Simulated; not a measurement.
# PaS (CsCl type): which electronic and magnetic state is lowest

Aim: start PaS (CsCl type) from several magnetic orders or shell fillings at one geometry and see which ends lowest. This structure was made by substitution into a known type, so it needn't be the compound's stable form.

Method: DFT r²SCAN, scalar-relativistic, plane waves, PAW.

### 1 The system as given

The structure is cubic, space group Pm-3m (No. 221). The conventional cell has a = 3.456 Å, b = 3.456 Å, c = 3.456 Å, α = 90.00°, β = 90.00°, γ = 90.00°. Pa (site symmetry m-3m) has 8 S at 2.99 Å as nearest neighbours. Around S (site symmetry m-3m) lie 8 Pa at 2.99 Å.

Coordinates:

```xyz
2
Lattice="3.4562 0.0000 0.0000 0.0000 3.4562 0.0000 0.0000 0.0000 3.4562" Properties=species:S:1:pos:R:3 pbc="T T T"
Pa    0.0000    0.0000    0.0000
S     1.7281    1.7281    1.7281
```

This cell comes from an earlier session at r²SCAN: 20.642 Å³/atom at 0.09 GPa, on a 10×10×10 mesh, no gap, moments in the atoms' spheres Pa 1.21 μB.

### 2 No spin polarisation

The input, input.yaml:

```yaml
crystal:
  lattice:
    - [3.4561734601, 0.0, 0.0]
    - [0.0, 3.4561734601, 0.0]
    - [0.0, 0.0, 3.4561734601]
  atoms:
    - { symbol: Pa, position: [0.0, 0.0, 0.0] }
    - { symbol: S, position: [0.5, 0.5, 0.5] }
basis:
  ecutwfc: 500
  ecutrho_ratio: 4
kpoints:
  mp_grid: { grid: [10, 10, 10] }
hamiltonian:
  xc: r2scan
scf:
  occupations: { method: gaussian, width: 0.05 }
output:
  forces: true
  stress: true
  eigenvalues: true
```

The log of the run (excerpt; [...] marks lines left out):

```text
Warning: RAYON_NUM_THREADS=2 ignored (pool sized by the plan → 2); use --threads N
band count auto-derived: 19 (N_el = 19.0; filled up to band 10; 14 by the electrons, moments and atoms)
[...]
Pseudopotentials: kind: paw
Pseudopotential: Pa, paw, valence charge 13, recommended cutoff 500 eV (meta_gga), Pa.paw
Pseudopotential: S, paw, valence charge 6, recommended cutoff 500 eV (meta_gga), S.paw
Functional definition: r2SCAN
[...]
Crystal: 2 atoms, lattice volume = 41.284 Å³
Basis set: ecut = 500 eV, 1021 PW (Γ), exchange–correlation on 108×108×108 points (64 copies of the dense FFT grid, shifted against one another)
Bands: 19, of which v1, the nominal top of the filled ones, is band 10 counted from 1 (9 counted from 0)
Symmetry: 48 space group operations
Space group: Pm-3m (ITA 221), of the structure as read, at distance tolerance 3.5e-5 Å
k-points: 56 of 1000
[...]
SCF iter   1: F=—  HF=-14565.910069 eV  |F-HF|=—  |Δ(HF+E_count)|=         —  Δρ=4.23e-2  dr2=8.12e-1  dr2_τ=1.44e-2  ethr=3.10e-3  ⟨swp⟩=5.6  Hψ=5524  notcnv=0
[...]
iteration 5: the lowest order of the open f orbitals that was found in this iteration's bands is taken; no other order was found there
[...]
SCF iter  13: F=-14565.949624 eV  HF=-14565.949624 eV  |F-HF|=7.26e-8  |Δ(HF+E_count)|=   7.93e-7  Δρ=1.34e-5  dr2=9.56e-8  dr2_τ=7.75e-10  ethr=5.26e-10  ⟨swp⟩=8.4  Hψ=5252  notcnv=0
[...]
SCF converged after 13 iterations
Free energy (F): -14565.949624 eV
[...]
E sigma→0 (E₀):  -14565.946333 eV
Entropy (-TS):   -0.006581 eV (-3.291 meV/atom)
Fermi energy:    16.795817 eV
[...]
--- Forces (eV/Å), atoms counted from 1 ---
  atom   1  Pa    -0.00000000     0.00000000     0.00000000
  atom   2  S      0.00000000    -0.00000000    -0.00000000
[...]
--- Stress (GPa, compression-positive) ---
       -5.295729       0.000000       0.000000
        0.000000      -5.295729       0.000000
        0.000000       0.000000      -5.295729
  P = ⅓ Tr σ = -5.2957 GPa (-52.957 kbar)
--- Band table (eV; the first three rows and the last of 56) ---
  k-point 0: bands = ["-26.8595", "-2.4109", "-2.4109", "-2.4109", "0.9613", "13.3865", "13.3865", "13.3865", "14.0693", "14.0693", "17.3330", "17.3330", "17.3330", "17.8222", "18.6904", "18.6904", "18.6904", "18.9881", "21.4906"]
[...]
```

Run time: 5.4 s. Hardware: 2 threads of an x86-64 CPU, shared host; peak memory 0.43 GiB.

In short: volume 20.642 Å³/atom, pressure -5.30 GPa, metallic.

### 3 Antiferromagnetic, doubled cell, propagation vector (0, 0, 1/2)

The input, input.yaml:

```yaml
crystal:
  lattice:
    - [3.4561734601, 0.0, 0.0]
    - [0.0, 3.4561734601, 0.0]
    - [0.0, 0.0, 6.9123469202]
  atoms:
    - { symbol: Pa, position: [0.0, 0.0, 0.0], spin: 2.0 }
    - { symbol: S, position: [0.5, 0.5, 0.25] }
    - { symbol: Pa, position: [0.0, 0.0, 0.5], spin: -2.0 }
    - { symbol: S, position: [0.5, 0.5, 0.75] }
basis:
  ecutwfc: 500
  ecutrho_ratio: 4
kpoints:
  mp_grid: { grid: [10, 10, 5] }
hamiltonian:
  xc: r2scan
scf:
  occupations: { method: gaussian, width: 0.05 }
output:
  forces: true
  stress: true
  eigenvalues: true
  populations: true
magnetization:
  spin_polarized: true
```

The log of the run:

```text
Warning: RAYON_NUM_THREADS=2 ignored (pool sized by the plan → 2); use --threads N
Pa: projections on atomic orbitals take those of the free atom [Xe 4f14 5d10] 5f2 6s2 6p6 6d1 7s2, of charge +0.00 (hamiltonian.pseudopotentials.projection_atoms); the dataset's partial waves leave at most 6.5e-5 of an orbital's norm unspanned inside its sphere
band count auto-derived: 37 (N_el = 38.0; filled up to band 19; 26 by the electrons, moments and atoms)
Engine: dft, x86_64-unknown-linux-gnu
[... 4 set-up lines as earlier in the session ...]
  parameter k0 = 0.174
  parameter k1 = 0.065
  parameter a1 = 4.9479
  exchange = r2scan_x(k0 = k0, k1 = k1, a1 = a1)
  correlation = r2scan_c
Crystal: 4 atoms, lattice volume = 82.569 Å³
Basis set: ecut = 500 eV, 2065 PW (Γ), exchange–correlation on 108×108×216 points (64 copies of the dense FFT grid, shifted against one another)
Bands: 37, of which v1, the nominal top of the filled ones, is band 19 counted from 1 (18 counted from 0)
Symmetry: 16 space group operations
Space group: P4/mmm (ITA 123), of the structure as read, at distance tolerance 4.4e-5 Å
Magnetic group: BNS 123.348 (UNI 1008), of the structure as read, at distance tolerance 4.4e-5 Å
k-points: 63 of 500
Non-local potential: Pa, projectors of the file, l = 0: 3, l = 1: 2, l = 2: 2, l = 3: 3
Non-local potential: S, projectors of the file, l = 0: 2, l = 1: 2, l = 2: 2
PAW form: soft (Blöchl's): semilocal exchange-correlation on the pseudo side does not see the compensation charge
PAW frozen core: Pa, regenerated for the run's functional (the file was generated under x = pbe(κ = 0.804, μ = 0.2195149727645171), c = pbe(β = 0.06672455060314922))
PAW frozen core: S, regenerated for the run's functional (the file was generated under x = pbe(κ = 0.804, μ = 0.2195149727645171), c = pbe(β = 0.06672455060314922))
PAW one-centre angular grid: Pa, 2702 points (default); XC on 160 Gauss nodes
PAW one-centre angular grid: S, 302 points (default); XC on 160 Gauss nodes
Initial density: superposition of atomic densities (chi_scale 0.1, normalization cell, long waves kept (reshape's long-wave potential 0.00 eV rms))
Starting moments: Σ|m| = 4 μB on 2 of 4 sites
Starting magnetic order: antiferromagnet; a translation exchanges its spin sublattices: spin-degenerate at every k-point
Initial wavefunctions: pseudopotential atomic-orbital guess
Functional: x = r2scan, c = r2scan; τ floored in thin density (d = 2e-4 eV/Å³)
SCF iter   1: F=—  HF=-29131.662906 eV  |F-HF|=—  |Δ(HF+E_count)|=         —  Δρ=3.30e-2 (↑3.30e-2 ↓3.30e-2)  dr2=1.67e0  dr2_τ=2.78e-2  dr2_m=4.77e-1  M=0.000 μB ∫|m|=2.034 μB  β_m=0.30  ethr=3.10e-3  ⟨swp⟩=5.5  Hψ=10121  notcnv=0  defer=20
Mixer restart at iter 1: flushing history
preconditioner: auto → Kerker (q_TF=auto, 2.397 Å⁻¹)  [metal: Δε(μ)=0.009 eV  Ē_g=12.403 eV  σ=0.050 eV  W_gap=0.10  n_scr=16 (ndim 8)  ℏωp=23.8 eV  f_vac=0.000  D(μ)=7.12/eV (n_scr^D=76)]
spin=Collinear: Kerker preconditioning applied to the charge; magnetization (m = ρ↑ − ρ↓) channel mixes plain (no charge-response kernel on spin).
SCF iter   2: F=—  HF=-29131.807693 eV  |F-HF|=—  |Δ(HF+E_count)|=   1.45e-1  Δρ=2.38e-2 (↑2.38e-2 ↓2.38e-2)  dr2=7.39e-1  dr2_τ=4.34e-3  dr2_m=2.52e-1  M=0.000 μB ∫|m|=1.965 μB  β_m=0.30  ethr=3.10e-3  ⟨swp⟩=2.0  Hψ=3327  notcnv=0  defer=530  κ⁻¹=1.0e0(r=1)
SCF iter   3: F=—  HF=-29131.878644 eV  |F-HF|=—  |Δ(HF+E_count)|=   7.10e-2  Δρ=7.82e-3 (↑7.82e-3 ↓7.82e-3)  dr2=9.28e-2  dr2_τ=6.10e-4  dr2_m=1.97e-2  M=0.000 μB ∫|m|=1.831 μB  β_m=0.30  ethr=1.94e-3  ⟨swp⟩=2.0  Hψ=3389  notcnv=0  defer=633  κ⁻¹=5.4e-2(r=2)
SCF iter   4: F=—  HF=-29132.254181 eV  |F-HF|=—  |Δ(HF+E_count)|=         —  Δρ=1.41e-2 (↑1.41e-2 ↓1.41e-2)  dr2=8.22e-2  dr2_τ=6.89e-3  dr2_m=1.15e-1  M=0.000 μB ∫|m|=2.360 μB  β_m=1.00  ethr=2.44e-4  ⟨swp⟩=2.5  Hψ=3957  notcnv=0  defer=642
Mixer restart at iter 4: flushing history
SCF iter   5: F=—  HF=-29132.066522 eV  |F-HF|=—  |Δ(HF+E_count)|=   1.88e-1  Δρ=3.89e-3 (↑3.89e-3 ↓3.89e-3)  dr2=2.29e-2  dr2_τ=3.64e-4  dr2_m=6.81e-3  M=0.000 μB ∫|m|=2.544 μB  β_m=0.30  ethr=1.32e-4  ⟨swp⟩=2.3  Hψ=4048  notcnv=0  defer=642
SCF iter   6: F=—  HF=-29132.079880 eV  |F-HF|=—  |Δ(HF+E_count)|=   1.34e-2  Δρ=3.51e-3 (↑3.51e-3 ↓3.51e-3)  dr2=1.79e-2  dr2_τ=1.03e-4  dr2_m=5.71e-3  M=0.000 μB ∫|m|=2.588 μB  β_m=0.30  ethr=6.02e-5  ⟨swp⟩=2.1  Hψ=3154  notcnv=0  defer=654  κ⁻¹=1.0e0(r=1)
SCF iter   7: F=—  HF=-29132.116983 eV  |F-HF|=—  |Δ(HF+E_count)|=   3.71e-2  Δρ=7.49e-4 (↑7.49e-4 ↓7.49e-4)  dr2=1.74e-3  dr2_τ=5.81e-5  dr2_m=9.39e-5  M=0.000 μB ∫|m|=2.755 μB  β_m=0.30  ethr=4.71e-5  ⟨swp⟩=2.1  Hψ=4013  notcnv=0  defer=656  κ⁻¹=1.3e-2(r=2)
SCF iter   8: F=—  HF=-29132.118329 eV  |F-HF|=—  |Δ(HF+E_count)|=   1.35e-3  Δρ=6.77e-4 (↑6.77e-4 ↓6.77e-4)  dr2=5.43e-4  dr2_τ=7.21e-6  dr2_m=1.82e-4  M=0.000 μB ∫|m|=2.783 μB  β_m=0.30  ethr=4.57e-6  ⟨swp⟩=2.0  Hψ=4137  notcnv=0  defer=674  κ⁻¹=3.1e-3(r=3)
[... 7 lines left out ...]
SCF iter  14: F=—  HF=-29131.906153 eV  |F-HF|=—  |Δ(HF+E_count)|=         —  Δρ=3.62e-3 (↑3.62e-3 ↓3.62e-3)  dr2=7.51e-3  dr2_τ=6.37e-4  dr2_m=5.58e-3  M=0.000 μB ∫|m|=1.852 μB  ethr=1.32e-4  ⟨swp⟩=2.4  Hψ=3765  notcnv=0  defer=656
Mixer restart at iter 14: flushing history
SCF iter  15: F=—  HF=-29132.118964 eV  |F-HF|=—  |Δ(HF+E_count)|=         —  Δρ=3.14e-5 (↑3.14e-5 ↓3.14e-5)  dr2=1.52e-6  dr2_τ=1.98e-8  dr2_m=4.87e-7  M=0.000 μB ∫|m|=2.794 μB  β_m=0.30  ethr=6.05e-9  ⟨swp⟩=4.1  Hψ=6190  notcnv=0  defer=578
SCF iter  16: F=—  HF=-29132.118965 eV  |F-HF|=—  |Δ(HF+E_count)|=   1.06e-6  Δρ=2.43e-5 (↑2.43e-5 ↓2.43e-5)  dr2=5.95e-7  dr2_τ=4.66e-9  dr2_m=3.40e-7  M=0.000 μB ∫|m|=2.795 μB  β_m=0.30  ethr=3.99e-9  ⟨swp⟩=1.4  Hψ=2864  notcnv=0  defer=575  κ⁻¹=1.0e0(r=1)
SCF iter  17: F=—  HF=-29132.118966 eV  |F-HF|=—  |Δ(HF+E_count)|=   1.49e-6  Δρ=1.67e-5 (↑1.67e-5 ↓1.67e-5)  dr2=2.12e-7  dr2_τ=1.89e-9  dr2_m=1.70e-7  M=0.000 μB ∫|m|=2.795 μB  β_m=0.30  ethr=1.57e-9  ⟨swp⟩=2.1  Hψ=3384  notcnv=0  defer=574  κ⁻¹=1.1e-1(r=2)
SCF iter  18: F=—  HF=-29132.118968 eV  |F-HF|=—  |Δ(HF+E_count)|=   1.46e-6  Δρ=7.21e-6 (↑7.21e-6 ↓7.21e-6)  dr2=6.57e-8  dr2_τ=3.93e-10  dr2_m=2.61e-8  M=0.000 μB ∫|m|=2.796 μB  β_m=0.30  ethr=5.59e-10  ⟨swp⟩=2.3  Hψ=3566  notcnv=0  defer=574  κ⁻¹=1.1e-2(r=3)
SCF iter  19: F=—  HF=-29132.118968 eV  |F-HF|=—  |Δ(HF+E_count)|=   2.64e-7  Δρ=3.70e-6 (↑3.70e-6 ↓3.70e-6)  dr2=3.41e-8  dr2_τ=2.33e-10  dr2_m=4.01e-9  M=0.000 μB ∫|m|=2.797 μB  β_m=0.30  ethr=1.73e-10  ⟨swp⟩=2.1  Hψ=3548  notcnv=0  defer=574  κ⁻¹=5.1e-3(r=4)
iter 20 did not close the SCF: its close was put off for a magnetic moment that had not settled (scf_convergence_deferred on its scf_iter line)
SCF iter  20: F=-29132.118968 eV  HF=-29132.118968 eV  |F-HF|=4.52e-8  |Δ(HF+E_count)|=   7.73e-8  Δρ=4.82e-6 (↑4.82e-6 ↓4.82e-6)  dr2=6.04e-8  dr2_τ=3.16e-10  dr2_m=5.28e-9  M=0.000 μB ∫|m|=2.797 μB  β_m=0.30  ethr=8.96e-11  ⟨swp⟩=7.4  Hψ=13007  notcnv=0  κ⁻¹=1.6e-4(r=5)
SCF iter  21: F=-29132.118968 eV  HF=-29132.118968 eV  |F-HF|=1.85e-8  |Δ(HF+E_count)|=   8.05e-9  Δρ=3.06e-6 (↑3.06e-6 ↓3.06e-6)  dr2=2.49e-8  dr2_τ=1.11e-10  dr2_m=2.13e-9  M=0.000 μB ∫|m|=2.797 μB  ethr=8.96e-11  ⟨swp⟩=2.0  Hψ=6100  notcnv=0
SCF 1 converged in 21 iterations: F = -29132.118968 eV  dr2 = 2.49e-8
this state was not tested for a lower state beside it, because the mixer in use, unlike msr1, does not test its closes by its own steps (another_mixer; see scf.mixing.algorithm and scf.lower_state_search)
SCF converged after 21 iterations
Magnetization: 0.0000 μB (19.0000 up, 19.0000 down)
Absolute magnetization: 2.7963 μB (∫|ρ↑−ρ↓|, with the PAW one-centre terms)
Spin contamination: 1.3684 ħ² per cell (⟨S²⟩ above its minimum at these occupations)
Per-site moments (μB) at R_I (Å): [(1.0700491677945108, 1.2346677817370175), (-4.194560452945902e-16, 1.2346677817370175), (-1.0700491677945108, 1.2346677817370175), (4.2764358922030135e-16, 1.2346677817370175)]
Free energy (F): -29132.118968 eV
Harris-Foulkes:  -29132.118968 eV  (|F-HF|=1.85e-8)
Internal energy: -29132.116207 eV  (E = F + TS)
E sigma→0 (E₀):  -29132.117588 eV
Entropy (-TS):   -0.002761 eV (-0.690 meV/atom)
Fermi energy:    16.872395 eV
--- Per-component energies (eV) ---
  E_band       = 106.374134
  E_kinetic    = 716.297188
  E_local      = -768.370118  (includes V_loc(G=0)·N_el)
  E_nonlocal   = 442.394695
  E_hartree    = 241.233742
  E_xc         = -623.790794
  E_vxc        = -577.181818  (∫ρ·V_xc dr)
  E_paw        = -26195.492261  (= ΣΔE_a)
  E_vpaw       = -217.399691  (= ΣTr[D̂ρ^β])
  E_aug_tail   = 0.000005  (compensation charges beyond the density's cutoff)
  E_vtau       = 28.170671  (kinetic-family band-sum trace: ∫τ·v_τ [+ j·A + Jᵃ·Aᵃ] dr)
  E_ewald      = -2944.563021
  E_core_change = 0.174357  (= ΣΔE_core)
  E_smearing   = -0.002761  (= −TS)
  E_closure    = 0.000000  (closes the sum)
  Σ components = -29132.118968   (vs F -29132.118968, Δ=0.00e0)
--- Forces (eV/Å), atoms counted from 1 ---
  atom   1  Pa    -0.00000000    -0.00000000     0.00000000
  atom   2  S      0.00000000     0.00000000    -0.00000000
  atom   3  Pa    -0.00000000     0.00000000     0.00000000
  atom   4  S      0.00000000     0.00000000     0.00000000
  max |Σ_I F_I| component: 1.20e-29 eV/Å
--- Stress (GPa, compression-positive) ---
        0.537957       0.000000       0.000000
        0.000000       0.537957       0.000000
        0.000000       0.000000      -1.478717
  P = ⅓ Tr σ = -0.1343 GPa (-1.343 kbar)
--- Band table (eV; the first three rows and the last of 126) ---
  k-point 0 ↑: bands = ["-26.6871", "-26.0426", "-4.2147", "-2.2457", "-2.2457", "-2.0468", "-1.7621", "-1.7621", "0.9435", "3.0505", "9.1381", "12.4851", "12.4851", "13.3861", "13.3861", "13.4274", "13.9482", "14.1422", "15.8478", "16.5927", "17.5401", "17.5433", "17.5706", "17.5706", "17.6591", "17.6591", "17.9167", "18.3773", "18.3773", "18.5107", "19.0365", "19.3050", "19.6359", "19.6359", "21.5733", "21.5874", "21.5882"]
  k-point 1 ↑: bands = ["-26.6858", "-26.0442", "-4.0708", "-2.3332", "-2.2379", "-2.2379", "-1.7713", "-1.7713", "1.2059", "2.8580", "9.4670", "12.5735", "12.5735", "12.7248", "13.3048", "13.3048", "13.9933", "14.6843", "15.5960", "16.8755", "17.3839", "17.5538", "17.5785", "17.5785", "17.6821", "17.6821", "17.8508", "18.2735", "18.2735", "18.4834", "19.2839", "19.5816", "19.5816", "19.6311", "21.1166", "21.7025", "21.7867"]
  k-point 2 ↑: bands = ["-26.6836", "-26.0469", "-3.6964", "-2.9025", "-2.2245", "-2.2245", "-1.7868", "-1.7868", "1.7698", "2.3773", "10.3312", "11.5301", "12.8028", "12.8028", "13.0864", "13.0864", "14.0806", "15.3025", "15.6881", "16.7959", "17.2936", "17.5651", "17.5651", "17.5719", "17.6553", "17.8040", "17.8040", "18.0500", "18.0500", "18.4392", "19.4913", "19.5126", "19.5126", "20.0505", "20.8366", "22.0401", "22.1780"]
  k-point 62 ↓: bands = ["-26.4746", "-25.8560", "-3.6716", "-3.6716", "-3.0630", "-3.0630", "-2.8636", "-2.1047", "2.0576", "2.3001", "10.1261", "10.1261", "10.4719", "10.8308", "10.8308", "11.5401", "16.6244", "16.7691", "16.7691", "17.6327", "18.0057", "18.2546", "18.2546", "18.4414", "18.4414", "18.7659", "18.7707", "18.7707", "18.7970", "18.8490", "19.2736", "19.8043", "19.8043", "20.2726", "21.0375", "21.0925", "21.0925"]
--- Löwdin populations: 4 sites ---
  site symbol       q [e]    m [muB]
     0     Pa     13.0910     1.3995
     1      S      5.8462     0.0000
     2     Pa     13.0910    -1.3995
     3      S      5.8462     0.0000
  spilling = 0.003302 (of n_electrons = 38.000000)
```

Run time: 35 s. Hardware: 2 threads of an x86-64 CPU, shared host; peak memory 0.93 GiB.

In short: volume 20.642 Å³/atom, pressure -0.13 GPa, metallic, moments in the atoms' spheres Pa 1.07, -1.07 μB.

Spin moments on the atoms, as numbers (put along z; the direction is arbitrary without spin–orbit coupling):

| atom | x (μB) | y (μB) | z (μB) |
| --- | --- | --- | --- |
| Pa1 | 0.00 | 0.00 | 1.07 |
| Pa3 | 0.00 | 0.00 | -1.07 |

### 4 Antiferromagnetic, doubled cell, propagation vector (0, 1/2, 1/2)

input.yaml: that of step 3 with these lines changed.

```diff
@@ -3,3 +3,3 @@
     - [3.4561734601, 0.0, 0.0]
-    - [0.0, 3.4561734601, 0.0]
+    - [0.0, 3.4561734601, 3.4561734601]
     - [0.0, 0.0, 6.9123469202]
@@ -7,5 +7,5 @@
     - { symbol: Pa, position: [0.0, 0.0, 0.0], spin: 2.0 }
-    - { symbol: S, position: [0.5, 0.5, 0.25] }
+    - { symbol: S, position: [0.5, 0.5, 0.0] }
     - { symbol: Pa, position: [0.0, 0.0, 0.5], spin: -2.0 }
-    - { symbol: S, position: [0.5, 0.5, 0.75] }
+    - { symbol: S, position: [0.5, 0.5, 0.5] }
 basis:
```

The log of the run (excerpt; [...] marks lines left out):

```text
Warning: RAYON_NUM_THREADS=2 ignored (pool sized by the plan → 2); use --threads N
Pa: projections on atomic orbitals take those of the free atom [Xe 4f14 5d10] 5f2 6s2 6p6 6d1 7s2, of charge +0.00 (hamiltonian.pseudopotentials.projection_atoms); the dataset's partial waves leave at most 6.5e-5 of an orbital's norm unspanned inside its sphere
band count auto-derived: 37 (N_el = 38.0; filled up to band 19; 26 by the electrons, moments and atoms)
[...]
[... 4 set-up lines as earlier in the session ...]
[...]
Crystal: 4 atoms, lattice volume = 82.569 Å³
Basis set: ecut = 500 eV, 2077 PW (Γ), exchange–correlation on 108×144×216 points (64 copies of the dense FFT grid, shifted against one another)
Bands: 37, of which v1, the nominal top of the filled ones, is band 19 counted from 1 (18 counted from 0)
[... 1 set-up line as earlier in the session ...]
[...]
WARN: an SCF from ferromagnetic starting moments (-2.00, 0.00, -2.00, 0.00 Bohr magnetons, atom by atom) was not made, by what the run has read of turns of its moments that order reads lower: the deck asks for what bars it, or types moments that do (magnetization.spin_polarized, in the [...]
Per-site moments (μB) at R_I (Å): [(0.640400703416774, 1.2346677817370175), (-4.184825915632036e-17, 1.2346677817370175), (-0.640400703416774, 1.2346677817370175), (4.7470280697862555e-17, 1.2346677817370175)]
Free energy (F): -29132.026357 eV
[...]
E sigma→0 (E₀):  -29132.022998 eV
Entropy (-TS):   -0.006720 eV (-1.680 meV/atom)
Fermi energy:    16.841426 eV
[...]
--- Forces (eV/Å), atoms counted from 1 ---
  atom   1  Pa    -0.00000000     0.00000000    -0.00000000
  atom   2  S      0.00000000     0.00000000     0.00000000
  atom   3  Pa     0.00000000    -0.00000000    -0.00000000
  atom   4  S      0.00000000     0.00000000     0.00000000
[...]
--- Stress (GPa, compression-positive) ---
       -2.305737       0.000000       0.000000
        0.000000      -3.302860       0.000000
       -0.000000       0.000000      -3.302860
  P = ⅓ Tr σ = -2.9705 GPa (-29.705 kbar)
--- Band table (eV; the first three rows and the last of 144) ---
[...]
--- Löwdin populations: 4 sites ---
  site symbol       q [e]    m [muB]
     0     Pa     13.1171     0.7962
     1      S      5.8189    -0.0000
     2     Pa     13.1171    -0.7962
     3      S      5.8189    -0.0000
  spilling = 0.003369 (of n_electrons = 38.000000)
```

Caution: the run may have ended on a state that is not the lowest.

It took 35 s on 2 threads of an x86-64 CPU, shared host; peak memory 1 GiB.

In short: volume 20.642 Å³/atom, pressure -2.97 GPa, a metal on this mesh, moments in the atoms' spheres Pa 0.64, -0.64 μB.

Spin moments on the atoms, as numbers (put along z; the direction is arbitrary without spin–orbit coupling):

| atom | x (μB) | y (μB) | z (μB) |
| --- | --- | --- | --- |
| Pa1 | 0.00 | 0.00 | 0.64 |
| Pa3 | 0.00 | 0.00 | -0.64 |

[end of part 1 of 2]
